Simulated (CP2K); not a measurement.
# AlCl3 (aluminium trichloride (monomer)) at PBE/TZV2P-MOLOPT-PBE-GTH (core potential)

Aim: the energy change on altering one bond length of AlCl3 (aluminium trichloride (monomer)) at PBE/TZV2P-MOLOPT-PBE-GTH (core potential), from 2 runs. 

Program for the calculation: CP2K 2026.2.

### Step 1. The molecule

The species is AlCl3 (4 atoms), meant as a singlet with charge 0. SMILES: `Cl[Al](Cl)Cl`. Geometry: relaxed at PBE0-D4/def2-TZVP.

Bond lengths: Cl1–Al2 2.069 Å, Al2–Cl3 2.069 Å, Al2–Cl4 2.069 Å. Angles: Cl1–Al2–Cl3 120.0°, Cl1–Al2–Cl4 120.0°, Cl3–Al2–Cl4 120.0°.

### Step 2. A single-point energy at PBE/TZV2P-MOLOPT-PBE-GTH (core potential)

File gas.inp:

```
&GLOBAL
 PROJECT gas
 RUN_TYPE ENERGY
 PRINT_LEVEL MEDIUM
&END GLOBAL

&FORCE_EVAL
 METHOD QUICKSTEP
 &DFT
  BASIS_SET_FILE_NAME BASIS_MOLOPT_UZH
  POTENTIAL_FILE_NAME POTENTIAL_UZH
  &QS
   METHOD GPW
   EPS_DEFAULT 1.0E-10
  &END QS
  &MGRID
   CUTOFF 400
   REL_CUTOFF 50
   NGRIDS 4
  &END MGRID
  &POISSON
   PERIODIC NONE
   POISSON_SOLVER MULTIPOLE
  &END POISSON
  &SCF
   SCF_GUESS ATOMIC
   EPS_SCF 1.0E-06
   MAX_SCF 150
   ADDED_MOS 3
   &DIAGONALIZATION
    ALGORITHM STANDARD
   &END DIAGONALIZATION
   &MIXING
    METHOD BROYDEN_MIXING
    ALPHA 0.3
    NBUFFER 8
   &END MIXING
  &END SCF
  &XC
   &XC_FUNCTIONAL PBE
   &END XC_FUNCTIONAL
  &END XC
  &PRINT
   &MOMENTS
    PERIODIC F
    REFERENCE COM
    MAX_MOMENT 1
   &END MOMENTS
   &MO ON
    ENERGIES T
    OCCUPATION_NUMBERS T
    NDIGITS 6
    &EACH
     QS_SCF 0
    &END EACH
    ADD_LAST NUMERIC
   &END MO
   &HIRSHFELD OFF
   &END HIRSHFELD
  &END PRINT
 &END DFT
 &SUBSYS
  &CELL
   ABC 9.9 9.3 10.3
   PERIODIC NONE
  &END CELL
  &COORD
   SCALED T
   Cl   0.35469646   0.48250914   0.65964951
   Al   0.46934899   0.49416935   0.49205437
   Cl   0.64530354   0.37545645   0.47616990
   Cl   0.40804293   0.62454355   0.34035049
  &END COORD
  &KIND Cl
   BASIS_SET TZV2P-MOLOPT-PBE-GTH-q7
   POTENTIAL GTH-PBE-q7
  &END KIND
  &KIND Al
   BASIS_SET TZV2P-MOLOPT-PBE-GTH-q3
   POTENTIAL GTH-PBE-q3
  &END KIND
 &END SUBSYS
&END FORCE_EVAL
```

Run with:

```bash
$ OMP_NUM_THREADS=1 cp2k.psmp -i gas.inp > gas.out 2>&1
```

Standard output:

```text
CP2K| version string:                                       CP2K version 2026.2
[...]
 GLOBAL| Method name                                                        CP2K
[...]
 GLOBAL| Run type                                                         ENERGY
[...]
 DFT| Spin restricted Kohn-Sham (RKS) calculation                            RKS
 DFT| Multiplicity                                                             1
[...]
 DFT| Charge                                                                   0
[...]
 FUNCTIONAL| PBE:
 QS| Method:                                                                 GPW
[...]
 QS| Density cutoff [a.u.]:                                                200.0
[...]
 QS| Relative density cutoff [a.u.]:                                        25.0
[...]
                             - Atoms:                                          4
[...]
                             - Spherical basis functions:                    116
[...]
 Number of electrons:                                                         24
[...]
     1 NoMix/Diag. 0.30E+00    2.1     1.69082115       -47.0788179260 -4.71E+01
[...]
    18 Broy./Diag. 0.30E+00    2.6     0.00000059       -47.1744547150  1.69E-06
  *** SCF run converged in    18 steps ***
[...]
  Overlap energy of the core charge distribution:               0.00000000218360
  Self energy of the core charge distribution:               -106.74680334142359
  Core Hamiltonian energy:                                     24.35592262458725
  Hartree energy:                                              44.76491858745246
  Exchange-correlation energy:                                 -9.54849258782932
  Total energy:                                               -47.17445471502960
[...]
                     Mulliken Population Analysis
 #  Atom  Element  Kind  Atomic population                           Net charge
       1     Cl       1          7.298977                             -0.298977
       2     Al       2          2.102725                              0.897275
       3     Cl       1          7.298886                             -0.298886
       4     Cl       1          7.299411                             -0.299411
 # Total charge                             24.000000                 -0.000000
[...]
  Dipole moment [Debye]
    X=  0.6275481E-02 Y= -0.4192870E-02 Z= -0.1452027E-02  Total=      0.0076857
 ENERGY| Total FORCE_EVAL ( QS ) energy [hartree]            -47.174454715029597
[...]
```

Wall time 50 s (1 thread of Intel Xeon at 2.70GHz, shared host); peak memory 1.4 GiB.

### Step 3. The distorted shape at the same level

File molecule.xyz:

```xyz
4

Cl    -1.305289    -0.124704     1.985115
Al     0.000010     0.000000    -0.000020
Cl     1.741960    -1.104030    -0.163630
Cl    -0.606920     1.212480    -1.562570
```

File mol.inp:

```
&FORCE_EVAL
  METHOD QUICKSTEP
  &DFT
    BASIS_SET_FILE_NAME BASIS_MOLOPT_UZH
    POTENTIAL_FILE_NAME POTENTIAL_UZH
    # Quickstep
    &QS
      METHOD GPW
      EPS_DEFAULT 1.0E-10
    &END QS
    &MGRID
      CUTOFF 400
      REL_CUTOFF 50
      NGRIDS 4
    &END MGRID
    # isolated system
    &POISSON
      PERIODIC NONE
      POISSON_SOLVER MULTIPOLE
    &END POISSON
    # SCF settings
    &SCF
      SCF_GUESS ATOMIC
      EPS_SCF 1.0E-06
      MAX_SCF 50
      &OT
        MINIMIZER DIIS
        PRECONDITIONER FULL_ALL
      &END OT
      &OUTER_SCF
        EPS_SCF 1.0E-06
        MAX_SCF 10
      &END OUTER_SCF
    &END SCF
    &XC
      &XC_FUNCTIONAL PBE
      &END XC_FUNCTIONAL
    &END XC
    # extra output
    &PRINT
      &MOMENTS
        PERIODIC F
        REFERENCE COM
        MAX_MOMENT 1
      &END MOMENTS
      &MO_CUBES
        NLUMO 3
        NHOMO -1
        WRITE_CUBE F
      &END MO_CUBES
      &HIRSHFELD OFF
      &END HIRSHFELD
    &END PRINT
  &END DFT
  # structure
  &SUBSYS
    &CELL
      ABC 10 9.3 10.5
      PERIODIC NONE
    &END CELL
    &TOPOLOGY
      COORD_FILE_NAME molecule.xyz
      COORD_FILE_FORMAT XYZ
      &CENTER_COORDINATES
      &END CENTER_COORDINATES
    &END TOPOLOGY
    &KIND Cl
      BASIS_SET TZV2P-MOLOPT-PBE-GTH-q7
      POTENTIAL GTH-PBE-q7
    &END KIND
    &KIND Al
      BASIS_SET TZV2P-MOLOPT-PBE-GTH-q3
      POTENTIAL GTH-PBE-q3
    &END KIND
  &END SUBSYS
&END FORCE_EVAL

&GLOBAL
  PROJECT_NAME mol
  RUN_TYPE ENERGY
  PRINT_LEVEL MEDIUM
&END GLOBAL
```

Run with:

```bash
$ OMP_NUM_THREADS=1 cp2k.psmp -i mol.inp -o mol.out
```

Standard output:

```text
CP2K| version string:                                       CP2K version 2026.2
[...]
 GLOBAL| Method name                                                        CP2K
[...]
 GLOBAL| Run type                                                         ENERGY
[...]
 DFT| Spin restricted Kohn-Sham (RKS) calculation                            RKS
 DFT| Multiplicity                                                             1
[...]
 DFT| Charge                                                                   0
[...]
 FUNCTIONAL| PBE:
 QS| Method:                                                                 GPW
[...]
 QS| Density cutoff [a.u.]:                                                200.0
[...]
 QS| Relative density cutoff [a.u.]:                                        25.0
[...]
                             - Atoms:                                          4
[...]
                             - Spherical basis functions:                    116
[...]
 Number of electrons:                                                         24
[...]
     1 OT DIIS     0.15E+00    2.6     0.07083705       -46.6491484611 -4.66E+01
[...]
    15 OT DIIS     0.15E+00    2.8     0.00000065       -47.1558288177 -1.32E-10
  *** SCF run converged in    15 steps ***
[...]
  Overlap energy of the core charge distribution:               0.00000000145634
  Self energy of the core charge distribution:               -106.74680334142359
  Core Hamiltonian energy:                                     24.18677485591790
  Hartree energy:                                              44.89382652790740
  Exchange-correlation energy:                                 -9.48962686154482
  Total energy:                                               -47.15582881768676
[...]
                     Mulliken Population Analysis
 #  Atom  Element  Kind  Atomic population                           Net charge
       1     Cl       1          7.378200                             -0.378200
       2     Al       2          2.079304                              0.920696
       3     Cl       1          7.271043                             -0.271043
       4     Cl       1          7.271454                             -0.271454
 # Total charge                             24.000000                  0.000000
[...]
  Dipole moment [Debye]
    X=  0.7763902E+00 Y=  0.6890669E-01 Z= -0.1167891E+01  Total=      1.4041008
[...]
 WARNING : did not converge in ot_eigensolver
 number of iterations          299  exceeded maximum
 current gradient / target gradient   1.5505988913697757E-004  /    1.0000000000000001E-005
[...]
 HOMO - LUMO gap [eV] :    4.589616
 ENERGY| Total FORCE_EVAL ( QS ) energy [hartree]            -47.155828817686761
[...]
```

Wall time 47 s (1 thread of Intel Xeon at 2.70GHz, shared host); peak memory 0.84 GiB.

### Step 4. Outcome

At PBE/TZV2P-MOLOPT-PBE-GTH (core potential):

| quantity | value |
| --- | --- |
| first shape: total energy | -47.17445 Eh |
| first shape: dipole moment | 0.01 D |
| first shape: HOMO energy | -7.92 eV |
| first shape: LUMO energy | -2.10 eV |
| first shape: HOMO–LUMO gap | 5.82 eV |
| distorted shape: total energy | -47.15583 Eh |
| distorted shape: dipole moment | 1.40 D |
| distorted shape: HOMO energy | -7.57 eV |
| distorted shape: LUMO energy | -2.98 eV |
| distorted shape: HOMO–LUMO gap | 4.59 eV |
| energy change with the Cl1–Al2 bond stretched from 2.069 to 2.379 Å | 0.507 eV |

What this shows: With the Cl1–Al2 bond stretched from 2.069 to 2.379 Å the energy rises by 0.51 eV (48.9 kJ/mol). The first shape isn't relaxed at this level, so the change isn't measured from a minimum.
